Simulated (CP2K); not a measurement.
# CH6BNOSi (SMILES BO/C=N\[SiH3]) at PM6

What is the vertical ionisation energy of CH6BNOSi at PM6? 

The results are computed with CP2K 2026.2.

**1. The structure to begin with**

CH6BNOSi has 11 atoms, charge 0, and is taken as a singlet. As SMILES, `BO/C=N\[SiH3]`. The shape is that of a GFN2-xTB optimisation. This is one conformer, not always the lowest.

Bond lengths: B1–O2 1.337 Å, O2–C3 1.355 Å, C3–N4 1.242 Å, N4–Si5 1.742 Å, B1–H6 1.179 Å, B1–H7 1.169 Å, C3–H8 1.094 Å, Si5–H9 1.463 Å, Si5–H10 1.460 Å, Si5–H11 1.463 Å. Some angles: B1–O2–C3 124.7°, O2–C3–N4 124.3°, C3–N4–Si5 126.7°, O2–B1–H6 121.5°, O2–B1–H7 115.7°, O2–C3–H8 115.0°, N4–C3–H8 120.6°, N4–Si5–H9 110.9°, N4–Si5–H10 101.8°, N4–Si5–H11 110.7°.

**2. Energy and forces at PM6**

molecule.pdb reads:

```
HETATM    1 B    MOL A   1      -2.028   0.679   0.943  1.00  0.00           B
HETATM    2 O    MOL A   1      -0.820   0.357   0.469  1.00  0.00           O
HETATM    3 C    MOL A   1      -0.594  -0.535  -0.525  1.00  0.00           C
HETATM    4 N    MOL A   1       0.532  -0.831  -0.958  1.00  0.00           N
HETATM    5 Si   MOL A   1       2.058  -0.191  -0.413  1.00  0.00          SI
HETATM    6 H    MOL A   1      -3.009   0.189   0.511  1.00  0.00           H
HETATM    7 H    MOL A   1      -2.041   1.470   1.804  1.00  0.00           H
HETATM    8 H    MOL A   1      -1.492  -1.000  -0.943  1.00  0.00           H
HETATM    9 H    MOL A   1       2.270  -0.482   1.005  1.00  0.00           H
HETATM   10 H    MOL A   1       3.004  -0.910  -1.262  1.00  0.00           H
HETATM   11 H    MOL A   1       2.120   1.254  -0.632  1.00  0.00           H
END
```

qs.inp reads:

```
&FORCE_EVAL
  METHOD QS
  &DFT
    CHARGE 0
    MULTIPLICITY 1
    &QS
      METHOD PM6
      EPS_DEFAULT 1.0E-10
      &SE
        &COULOMB
          CUTOFF [angstrom] 50
          RC_RANGE [angstrom] 0
        &END COULOMB
        &EXCHANGE
          CUTOFF [angstrom] 50
          RC_RANGE [angstrom] 0
        &END EXCHANGE
      &END SE
    &END QS
    &POISSON
      PERIODIC NONE
      POISSON_SOLVER ANALYTIC
    &END POISSON
    &SCF
      SCF_GUESS ATOMIC
      EPS_SCF 1.0E-07
      MAX_SCF 150
      ADDED_MOS 8
      &DIAGONALIZATION
        ALGORITHM STANDARD
      &END DIAGONALIZATION
      &MIXING
        METHOD DIRECT_P_MIXING
        ALPHA 0.4
      &END MIXING
    &END SCF
    &PRINT
      &MOMENTS
        PERIODIC F
        REFERENCE COM
        MAX_MOMENT 1
      &END MOMENTS
      &MO ON
        ENERGIES T
        OCCUPATION_NUMBERS T
        NDIGITS 6
        &EACH
          QS_SCF 0
        &END EACH
        ADD_LAST NUMERIC
      &END MO
      &HIRSHFELD OFF
      &END HIRSHFELD
    &END PRINT
  &END DFT
  &SUBSYS
    &CELL
      ABC [angstrom] 16 12.5 13.1
      PERIODIC NONE
    &END CELL
    &TOPOLOGY
      COORD_FILE_NAME molecule.pdb
      COORD_FILE_FORMAT PDB
      CONN_FILE_FORMAT OFF
      &CENTER_COORDINATES
      &END CENTER_COORDINATES
    &END TOPOLOGY
  &END SUBSYS
  &PRINT
    &FORCES ON
    &END FORCES
  &END PRINT
&END FORCE_EVAL

&GLOBAL
  PROJECT qs
  RUN_TYPE ENERGY_FORCE
  PRINT_LEVEL MEDIUM
&END GLOBAL
```

Run with:

```sh
$ OMP_NUM_THREADS=1 cp2k.psmp -i qs.inp -o qs.out
```

Standard output:

```text
CP2K| version string:                                       CP2K version 2026.2
 CP2K| Input file name                                                    qs.inp

 GLOBAL| Basis set file name                                           BASIS_SET
 GLOBAL| Potential file name                                           POTENTIAL
 GLOBAL| Coordinate file name                                       molecule.pdb
 GLOBAL| Method name                                                        CP2K
 GLOBAL| Project name                                                         qs
 GLOBAL| Run type                                                   ENERGY_FORCE
 GLOBAL| FFT library                                                       FFTW3
 GLOBAL| Diagonalization library                                       ScaLAPACK
 GLOBAL| Global print level                                               MEDIUM
 GLOBAL| Total number of message passing processes                             1
 GLOBAL| Number of threads for this process                                    1
 GLOBAL| CPU model name                                 Intel(R) Xeon(R) 6975P-C

 CELL| Volume [angstrom^3]:                                          2620.000000
 CELL| Vector a [angstrom]:      16.000     0.000     0.000   |a| =    16.000000
 CELL| Vector b [angstrom]:       0.000    12.500     0.000   |b| =    12.500000
 CELL| Vector c [angstrom]:       0.000     0.000    13.100   |c| =    13.100000
 CELL| Angle (b,c), alpha [degree]:                                    90.000000
 CELL| Angle (a,c), beta  [degree]:                                    90.000000
 CELL| Angle (a,b), gamma [degree]:                                    90.000000
 CELL| Numerically orthorhombic:                                             YES
 CELL| Periodicity                                                          NONE

                                   2008 - 2015

 SEMIEMPIRICAL|                             Coulomb Integral cutoff/taper values
 SEMIEMPIRICAL| Cutoff [a.u.]                                             94.486
 SEMIEMPIRICAL| Taper  [a.u.]                                             94.486
 SEMIEMPIRICAL| Range  [a.u.]                                              0.000

 SEMIEMPIRICAL|                            Exchange Integral cutoff/taper values
 SEMIEMPIRICAL| Cutoff [a.u.]                                             94.486
 SEMIEMPIRICAL| Taper  [a.u.]                                             94.486
 SEMIEMPIRICAL| Range  [a.u.]                                              0.000

 ATOMIC KIND INFORMATION

  1. Atomic kind: B                                     Number of atoms:       1

     Orbital Basis Set                                              Boron_STO-6G

       Number of orbital shell sets:                                           2
       Number of orbital shells:                                               2
       Number of primitive Cartesian functions:                               12
       Number of Cartesian basis functions:                                    4
       Number of spherical basis functions:                                    4
       Norm type:                                                              2

     AE Potential information for                                          Boron
       Gaussian exponent of the core charge distribution:               2.974420
       Electronic configuration (s p d ...):                       2   1   0   0

  2. Atomic kind: O                                     Number of atoms:       1

     Orbital Basis Set                                             Oxygen_STO-6G

       Number of orbital shell sets:                                           2
       Number of orbital shells:                                               2
       Number of primitive Cartesian functions:                               12
       Number of Cartesian basis functions:                                    4
       Number of spherical basis functions:                                    4
       Norm type:                                                              2

     AE Potential information for                                         Oxygen
       Gaussian exponent of the core charge distribution:               3.753049
       Electronic configuration (s p d ...):                       2   4   0   0

  3. Atomic kind: C                                     Number of atoms:       1

     Orbital Basis Set                                             Carbon_STO-6G

       Number of orbital shell sets:                                           2
       Number of orbital shells:                                               2
       Number of primitive Cartesian functions:                               12
       Number of Cartesian basis functions:                                    4
       Number of spherical basis functions:                                    4
       Norm type:                                                              2

     AE Potential information for                                         Carbon
       Gaussian exponent of the core charge distribution:               3.373250
       Electronic configuration (s p d ...):                       2   2   0   0

  4. Atomic kind: N                                     Number of atoms:       1

     Orbital Basis Set                                           Nitrogen_STO-6G

       Number of orbital shell sets:                                           2
       Number of orbital shells:                                               2
       Number of primitive Cartesian functions:                               12
       Number of Cartesian basis functions:                                    4
       Number of spherical basis functions:                                    4
       Norm type:                                                              2

     AE Potential information for                                       Nitrogen
       Gaussian exponent of the core charge distribution:               3.555556
       Electronic configuration (s p d ...):                       2   3   0   0

  5. Atomic kind: SI                                    Number of atoms:       1

     Orbital Basis Set                                            Silicon_STO-6G

       Number of orbital shell sets:                                           3
       Number of orbital shells:                                               3
       Number of primitive Cartesian functions:                               18
       Number of Cartesian basis functions:                                   10
       Number of spherical basis functions:                                    9
       Norm type:                                                              2

     AE Potential information for                                        Silicon
       Gaussian exponent of the core charge distribution:               1.623245
       Electronic configuration (s p d ...):                       2   2   0   0

  6. Atomic kind: H                                     Number of atoms:       6

     Orbital Basis Set                                           Hydrogen_STO-6G

       Number of orbital shell sets:                                           1
       Number of orbital shells:                                               1
       Number of primitive Cartesian functions:                                6
       Number of Cartesian basis functions:                                    1
       Number of spherical basis functions:                                    1
       Norm type:                                                              2

     AE Potential information for                                       Hydrogen
       Gaussian exponent of the core charge distribution:              12.500000
       Electronic configuration (s p d ...):                       1   0   0   0

 MOLECULE KIND INFORMATION

 All atoms are their own molecule, skipping detailed information

 TOTAL NUMBERS AND MAXIMUM NUMBERS

  Total number of            - Atomic kinds:                                   6
                             - Atoms:                                         11
                             - Shell sets:                                    17
                             - Shells:                                        17
                             - Primitive Cartesian functions:                102
                             - Cartesian basis functions:                     32
                             - Spherical basis functions:                     31

  Maximum angular momentum of the orbital basis functions:                     2

 MODULE QUICKSTEP: ATOMIC COORDINATES IN ANGSTROM

   Atom Kind Element         X             Y             Z       Z(eff)     Mass
      1    1 B     5      5.974500      6.694000      7.222000   3.0000  10.8110
      2    2 O     8      7.182500      6.372000      6.748000   6.0000  15.9994
      3    3 C     6      7.408500      5.480000      5.754000   4.0000  12.0107
[... 7 lines of this table left out ...]
     11    6 H     1     10.122500      7.269000      5.647000   1.0000   1.0079

 SCF PARAMETERS         Density guess:                                    ATOMIC
                        --------------------------------------------------------
                        max_scf:                                             150
                        max_scf_history:                                       0
                        max_diis:                                              4
                        --------------------------------------------------------
                        eps_scf:                                        1.00E-07
                        eps_scf_history:                                0.00E+00
                        eps_diis:                                       1.00E-01
                        eps_eigval:                                     1.00E-05
                        --------------------------------------------------------
                        level_shift [a.u.]:                             0.000000
                        added MOs                                         8    0
                        --------------------------------------------------------
                        Mixing method:                           DIRECT_P_MIXING
                        --------------------------------------------------------
                        No outer SCF

 PW_GRID| Information for grid number                                          1
 PW_GRID| Cutoff [a.u.]                                                      1.0
 PW_GRID| spherical cutoff:                                                   NO
 PW_GRID|   Bounds   1             -7       7                Points:          15
 PW_GRID|   Bounds   2             -6       5                Points:          12
 PW_GRID|   Bounds   3             -6       5                Points:          12
 PW_GRID| Volume element (a.u.^3)   8.185         Volume (a.u.^3)     17680.6366
 PW_GRID| Grid span                                                    FULLSPACE

 POISSON| Solver                                                        ANALYTIC
 POISSON| Periodicity                                                       NONE

 Extrapolation method: initial_guess

 Number of electrons:                                                         28
 Number of occupied orbitals:                                                 14
 Number of molecular orbitals:                                                22

 Number of orbital functions:                                                 31
 Number of independent orbital functions:                                     31

 SCF WAVEFUNCTION OPTIMIZATION

  Step     Update method      Time    Convergence         Total energy    Change
  ------------------------------------------------------------------------------
     1 P_Mix/Diag. 0.40E+00    0.0     0.77110094       -22.4294775397 -2.24E+01
     2 P_Mix/Diag. 0.40E+00    0.0     0.45824652       -24.7814327663 -2.35E+00
     3 P_Mix/Diag. 0.40E+00    0.0     0.26878492       -26.4892829033 -1.71E+00
     4 P_Mix/Diag. 0.40E+00    0.0     0.15518930       -27.6277298572 -1.14E+00
     5 P_Mix/Diag. 0.40E+00    0.0     0.08753295       -28.3548359620 -7.27E-01
     6 DIIS/Diag.  0.65E-02    0.0     0.11386191       -28.8085604369 -4.54E-01
     7 P_Mix/Diag. 0.40E+00    0.0     0.00267568       -29.5238638371 -7.15E-01
     8 DIIS/Diag.  0.21E-03    0.0     0.00193711       -29.5238794944 -1.57E-05
     9 DIIS/Diag.  0.38E-03    0.0     0.00083028       -29.5239121725 -3.27E-05
    10 DIIS/Diag.  0.59E-03    0.0     0.00050783       -29.5239077492  4.42E-06
    11 DIIS/Diag.  0.49E-03    0.0     0.00014499       -29.5239101391 -2.39E-06
    12 DIIS/Diag.  0.52E-03    0.0     0.00221834       -29.5239095178  6.21E-07
    13 DIIS/Diag.  0.75E-04    0.0     0.00052200       -29.5239160626 -6.54E-06
    14 DIIS/Diag.  0.20E-04    0.0     0.00005695       -29.5239162999 -2.37E-07
    15 DIIS/Diag.  0.76E-05    0.0     0.00003668       -29.5239163041 -4.19E-09
    16 DIIS/Diag.  0.60E-06    0.0     0.00000266       -29.5239163048 -6.63E-10
    17 DIIS/Diag.  0.27E-06    0.0     0.00000086       -29.5239163048 -1.72E-11
    18 DIIS/Diag.  0.11E-06    0.0     0.00000021       -29.5239163048 -2.32E-12
    19 DIIS/Diag.  0.69E-07    0.0     0.00000013       -29.5239163048 -1.56E-13
    20 DIIS/Diag.  0.59E-07    0.0     0.00000017       -29.5239163048 -3.55E-14
    21 DIIS/Diag.  0.24E-07    0.0     0.00000008       -29.5239163048 -1.14E-13

  *** SCF run converged in    21 steps ***

  Core-core repulsion energy [eV]:                           1836.87855631509888
  Core Hamiltonian energy [eV]:                             -1276.94958153226048
  Two-electron integral energy [eV]:                        -2726.63118860278291
  Electronic energy [eV]:                                   -2640.26517583365194

  Total energy [eV]:                                         -803.38661951855318

  Atomic reference energy [eV]:                               801.76118070251914
  Heat of formation [kcal/mol]:                               -37.48351253478928

 MO| EIGENVALUES AND OCCUPATION NUMBERS
 MO|
 MO|  Index      Eigenvalue [a.u.]        Eigenvalue [eV]             Occupation
 MO|      1              -1.213579             -33.023160               2.000000
 MO|      2              -1.147580             -31.227250               2.000000
 MO|      3              -0.850419             -23.141070               2.000000
[... 18 lines of this table left out ...]
 MO|     22               0.090582               2.464871               0.000000
 MO| Sum:                                                              28.000000
 MO| E(Fermi):           -0.375057 a.u.        -10.205829 eV
 MO| Band gap:            0.356748 a.u.          9.707595 eV

 POPULATION ANALYSIS

  # Atom   Element   Kind        Atomic population                    Net charge
       1      B         1                 2.898401                      0.101599
       2      O         2                 6.430682                     -0.430682
       3      C         3                 3.633838                      0.366162
[... 7 lines of this table left out ...]
      11      H         6                 1.016174                     -0.016174
 # Total charge                          28.000000                     -0.000000

 SE_DIPOLE| Dipole type                                             non-periodic
 SE_DIPOLE| Moment [a.u.]           0.62155552      -0.10103250      -0.17298366
 SE_DIPOLE| Moment [Debye]          1.57983640      -0.25679898      -0.43968058
 SE_DIPOLE| Derivative [a.u.]       0.00000000       0.00000000       0.00000000

 ENERGY| Total FORCE_EVAL ( QS ) energy [hartree]            -29.523916304792571

 FORCES| Atomic forces [hartree/bohr]
 FORCES|   Atom     x               y               z               |f|
 FORCES|      1 -3.20563616E-02  4.80666185E-03  8.49779148E-03   3.35100996E-02
 FORCES|      2  2.31406545E-02  2.05251359E-02  1.99609799E-02   3.68132016E-02
 FORCES|      3 -4.51253554E-02 -3.01427944E-02 -2.83258922E-02   6.12147198E-02
[... 8 lines of this table left out ...]
 FORCES| Sum    -9.99200722E-16 -3.81639165E-17 -1.04083409E-16
 FORCES| Total atomic force                                       1.00533175E-15

 MEMORY| Estimated peak process memory [MiB]                                 188

 -------------------------------------------------------------------------------
 ----                             MULTIGRID INFO                            ----
 -------------------------------------------------------------------------------
 total grid count     :          5256              cutoff [a.u.]            1.00

 -------------------------------------------------------------------------------
 -                                                                             -
 -                                T I M I N G                                  -
 -                                                                             -
 -------------------------------------------------------------------------------
 SUBROUTINE                       CALLS  ASD         SELF TIME        TOTAL TIME
                                MAXIMUM       AVERAGE  MAXIMUM  AVERAGE  MAXIMUM
 CP2K                                 1  1.0    0.003    0.003    0.039    0.039
 qs_forces                            1  2.0    0.000    0.000    0.031    0.031
 qs_energies                          1  3.0    0.000    0.000    0.029    0.029
 scf_env_do_scf                       1  4.0    0.000    0.000    0.028    0.028
 scf_env_do_scf_inner_loop           21  5.0    0.001    0.001    0.027    0.027
 qs_scf_new_mos                      21  6.0    0.000    0.000    0.020    0.020
 calculate_dm_sparse                 21  7.0    0.000    0.000    0.010    0.010
 cp_dbcsr_plus_fm_fm_t               21  8.0    0.000    0.000    0.010    0.010
 dbcsr_multiply_generic              21  9.0    0.000    0.000    0.008    0.008
 rebuild_ks_matrix                   22  6.9    0.000    0.000    0.006    0.006
 build_se_fock_matrix                22  7.9    0.000    0.000    0.006    0.006
 qs_ks_update_qs_env                 21  6.0    0.000    0.000    0.006    0.006
 build_fock_matrix_coulomb           22  8.9    0.002    0.002    0.004    0.004
 make_m2s                            42 10.0    0.000    0.000    0.004    0.004
 eigensolver_simple                  21  7.0    0.000    0.000    0.004    0.004
 -------------------------------------------------------------------------------

 -------------------------------------------------------------------------------
```

It took 0.9 s on 1 thread of Intel Xeon 6975P-C (Granite Rapids), shared host; peak memory 0.19 GiB.

(Part 1 of 2 ends here.)
